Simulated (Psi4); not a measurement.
# CCSD/def2-SVP run of CH5FOSi (SMILES CO[SiH2]F)

Aim: the energy change on altering one bond length of CH5FOSi at CCSD/def2-SVP, from 2 runs. 

The results are computed with Psi4 1.11.

10 further runs of the same task are left out: 9 that didn't finish, 1 set aside as unsound or not needed. Runs told in other sessions of the task aren't counted.

**1. The system as given**

CH5FOSi has 9 atoms, charge 0, and is taken as a singlet. SMILES: `CO[SiH2]F`. Geometry: relaxed at PBE0-D4/def2-TZVP. This is one conformer, not always the lowest.

Bond lengths: C1–O2 1.412 Å, O2–Si3 1.623 Å, Si3–F4 1.598 Å, C1–H5 1.094 Å, C1–H6 1.091 Å, C1–H7 1.096 Å, Si3–H8 1.474 Å, Si3–H9 1.483 Å. Some angles: C1–O2–Si3 125.2°, O2–Si3–F4 111.1°, O2–C1–H5 110.6°, O2–C1–H6 108.3°, O2–C1–H7 111.7°, O2–Si3–H8 106.8°, O2–Si3–H9 110.6°, F4–Si3–H8 108.2°, F4–Si3–H9 105.9°, H5–C1–H6 108.8°.

**2. The energy at CCSD/def2-SVP**

ch5fosi.xyz

```xyz
9
CH5FOSi
C     -0.280200     1.150700    -0.688400
O     -0.743600    -0.064200    -0.138000
Si     0.168900    -1.127700     0.679900
F      1.202000    -1.865200    -0.290100
H      0.189600     0.979000    -1.660800
H     -1.135900     1.813600    -0.823000
H      0.443400     1.643500    -0.029000
H     -0.748200    -2.141700     1.231900
H      0.992400    -0.434200     1.700300
```

run.py

```python
import psi4

psi4.set_memory(2200000000)
psi4.set_num_threads(1)
psi4.core.set_output_file('output.dat', False)

with open('ch5fosi.xyz') as f:
    atoms = ''.join(f.readlines()[2:])
molecule = psi4.geometry('0 1\n' + atoms + 'symmetry c1\nno_reorient\nno_com')

options = {'basis': 'def2-SVP', 'puream': True, 'e_convergence': 1e-09, 'd_convergence': 1e-08, 'scf_type': 'pk', 'num_frozen_docc': 8}
psi4.set_options(options)

e_tot, wfn = psi4.energy('ccsd', molecule=molecule, return_wfn=True)
print(f'total energy {e_tot:.8f} hartree = {e_tot * 27.211386:.5f} eV')
for k, v in sorted(psi4.core.scalar_variables().items()):
    print(f'{k:45s} {v:18.10f}')
```

Run with:

```
python run.py
```

output.dat:

```text
[...]
  Running in c1 symmetry.
[...]
  Nuclear repulsion =  182.271974550983259
[...]
  Multiplicity = 1
[...]
  Nalpha       = 21
  Nbeta        = 21
[...]
    Number of basis functions: 85
[...]
   @RHF iter   1:  -503.75594176385351   -8.19061e-01   5.06898e-03 ADIIS/DIIS
[...]
   @RHF iter  11:  -503.84394583733581   -2.61480e-12   3.67752e-09 DIIS
[...]
    Orbital Energies [Eh]
    ---------------------
    Doubly Occupied:
       1A    -68.821067     2A    -26.273151     3A    -20.558963
       4A    -11.299069     5A     -6.183187     6A     -4.295638
       7A     -4.294292     8A     -4.293146     9A     -1.557286
      10A     -1.353346    11A     -0.938414    12A     -0.767392
      13A     -0.687998    14A     -0.673881    15A     -0.670863
      16A     -0.636116    17A     -0.631714    18A     -0.573510
      19A     -0.505985    20A     -0.479898    21A     -0.466179
[...]
  @RHF Final Energy:  -503.84394583733581
   => Energetics <=
    Nuclear Repulsion Energy =            182.2719745509832592
    One-Electron Energy =               -1060.3096536106108942
    Two-Electron Energy =                 374.1937332222918258
    Total Energy =                       -503.8439458373358093
[...]
 Multipole Moments:
 ------------------------------------------------------------------------------------
     Multipole            Electronic (a.u.)      Nuclear  (a.u.)        Total (a.u.)
 ------------------------------------------------------------------------------------
 L = 1.  Multiply by 2.5417464519 to convert [e a0] to [Debye]
 Dipole X            :        -10.0158351           10.0040211           -0.0118140
 Dipole Y            :         46.6774084          -45.9653203            0.7120881
 Dipole Z            :         -3.7585206            3.9546299            0.1961092
 Magnitude           :                                                    0.7386934
[...]
      * MP2 total energy                      = -504.452592111421154
[...]
      * CCSD total energy                     = -504.489513159916442
```

Standard output:

```text
total energy -504.48951316 hartree = -13727.85888 eV
CC D1 DIAGNOSTIC                                    0.0309517148
CC D2 DIAGNOSTIC                                    0.1360621897
CC NEW D1 DIAGNOSTIC                                0.0309517148
CC T1 DIAGNOSTIC                                    0.0111880956
CCSD CORRELATION ENERGY                            -0.6455673226
CCSD DOUBLES ENERGY                                -0.6455673226
CCSD ITERATIONS                                    15.0000000000
CCSD OPPOSITE-SPIN CORRELATION ENERGY              -0.5126929274
CCSD SAME-SPIN CORRELATION ENERGY                  -0.1328743952
CCSD SINGLES ENERGY                                 0.0000000000
CCSD TOTAL ENERGY                                -504.4895131599
CURRENT CORRELATION ENERGY                         -0.6455673226
CURRENT ENERGY                                   -504.4895131599
CURRENT REFERENCE ENERGY                         -503.8439458373
DD SOLVATION ENERGY                                 0.0000000000
HF KINETIC ENERGY                                 503.1533038127
HF POTENTIAL ENERGY                             -1006.9972496501
HF TOTAL ENERGY                                  -503.8439458373
HF VIRIAL RATIO                                     2.0013726274
MP2 CORRELATION ENERGY                             -0.6086462741
MP2 DOUBLES ENERGY                                 -0.6086462741
MP2 OPPOSITE-SPIN CORRELATION ENERGY               -0.4613094481
MP2 SAME-SPIN CORRELATION ENERGY                   -0.1473368260
MP2 SINGLES ENERGY                                 -0.0000000000
MP2 TOTAL ENERGY                                 -504.4525921114
NUCLEAR REPULSION ENERGY                          182.2719745510
ONE-ELECTRON ENERGY                             -1060.3096536106
PCM POLARIZATION ENERGY                             0.0000000000
PE ENERGY                                           0.0000000000
SCF ITERATION ENERGY                             -503.8439458373
SCF ITERATIONS                                     11.0000000000
SCF TOTAL ENERGY                                 -503.8439458373
TWO-ELECTRON ENERGY                               374.1937332223
```

Wall time 18 s (1 thread of Intel Xeon Platinum 8375C at 2.90GHz (Ice Lake), shared host); peak memory 0.49 GiB.

**3. The distorted shape**

ch5fosi.in

```
memory 2200 mb

molecule mol {
  0 1
  C     -0.553946     1.469745    -0.933766
  O     -1.017346     0.254845    -0.383366
  Si     0.168900    -1.127700     0.679900
  F      1.202000    -1.865200    -0.290100
  H     -0.084146     1.298045    -1.906166
  H     -1.409646     2.132645    -1.068366
  H      0.169654     1.962545    -0.274366
  H     -0.748200    -2.141700     1.231900
  H      0.992400    -0.434200     1.700300
  symmetry c1
}

set puream true
set e_convergence 1e-09
set d_convergence 1e-08
set scf_type pk
set num_frozen_docc 8

energy('ccsd/def2-SVP')
```

Run with:

```
psi4 -n 1 ch5fosi.in ch5fosi.out
```

ch5fosi.out:

```text
[...]
  Running in c1 symmetry.
[...]
  Nuclear repulsion =  166.625857102201280
[...]
  Multiplicity = 1
[...]
  Nalpha       = 21
  Nbeta        = 21
[...]
    Number of basis functions: 85
[...]
   @RHF iter   1:  -503.65067062484889   -1.20781e+00   5.66247e-03 ADIIS/DIIS
[...]
   @RHF iter  12:  -503.76788174242239   -9.43601e-12   5.74021e-09 DIIS
[...]
    Orbital Energies [Eh]
    ---------------------
    Doubly Occupied:
       1A    -68.875711     2A    -26.302702     3A    -20.527010
       4A    -11.265893     5A     -6.231603     6A     -4.343947
       7A     -4.341678     8A     -4.341543     9A     -1.584030
      10A     -1.260242    11A     -0.879342    12A     -0.786455
      13A     -0.693318    14A     -0.687090    15A     -0.651946
      16A     -0.599159    17A     -0.594692    18A     -0.560136
      19A     -0.516866    20A     -0.420886    21A     -0.416536
[...]
  @RHF Final Energy:  -503.76788174242239
   => Energetics <=
    Nuclear Repulsion Energy =            166.6258571022012802
    One-Electron Energy =               -1029.0259086118817322
    Two-Electron Energy =                 358.6321697672580626
    Total Energy =                       -503.7678817424223894
[...]
 Multipole Moments:
 ------------------------------------------------------------------------------------
     Multipole            Electronic (a.u.)      Nuclear  (a.u.)        Total (a.u.)
 ------------------------------------------------------------------------------------
 L = 1.  Multiply by 2.5417464519 to convert [e a0] to [Debye]
 Dipole X            :          2.6973291           -2.3149822            0.3823469
 Dipole Y            :         -6.3616752            6.3770813            0.0154061
 Dipole Z            :          0.5519037            0.1851508            0.7370545
 Magnitude           :                                                    0.8304673
[...]
      * MP2 total energy                      = -504.387170339751322
[...]
      * CCSD total energy                     = -504.423218262166756
[...]
```

It took 20 s on 1 thread of Intel Xeon Platinum 8375C at 2.90GHz (Ice Lake), shared host; peak memory 0.5 GiB.

**4. What came out**

Level: CCSD/def2-SVP, 8 core orbitals frozen.

| quantity | value |
| --- | --- |
| first shape: total energy | -504.48951 Eh |
| first shape: HOMO energy (Hartree–Fock orbitals) | -12.69 eV |
| first shape: LUMO energy (Hartree–Fock orbitals) | 4.67 eV |
| first shape: HOMO–LUMO gap (Hartree–Fock orbitals) | 17.36 eV |
| first shape: correlation energy (8 core orbitals frozen) | -645.6 mEh |
| first shape: T1 diagnostic | 0.011 |
| distorted shape: total energy | -504.42322 Eh |
| distorted shape: HOMO energy (Hartree–Fock orbitals) | -11.33 eV |
| distorted shape: LUMO energy (Hartree–Fock orbitals) | 3.31 eV |
| distorted shape: HOMO–LUMO gap (Hartree–Fock orbitals) | 14.64 eV |
| distorted shape: correlation energy (8 core orbitals frozen) | -655.3 mEh |
| distorted shape: T1 diagnostic | 0.015 |
| energy change with the O2–Si3 bond stretched from 1.623 to 2.109 Å | 1.804 eV |

**Reading.** With the O2–Si3 bond stretched from 1.623 to 2.109 Å the energy rises by 1.80 eV (42 kcal/mol). The first shape isn't relaxed at this level, so the change isn't measured from a minimum. With no_com the log's rotational constants are taken about the origin, not the centre of mass, so they aren't the molecule's.
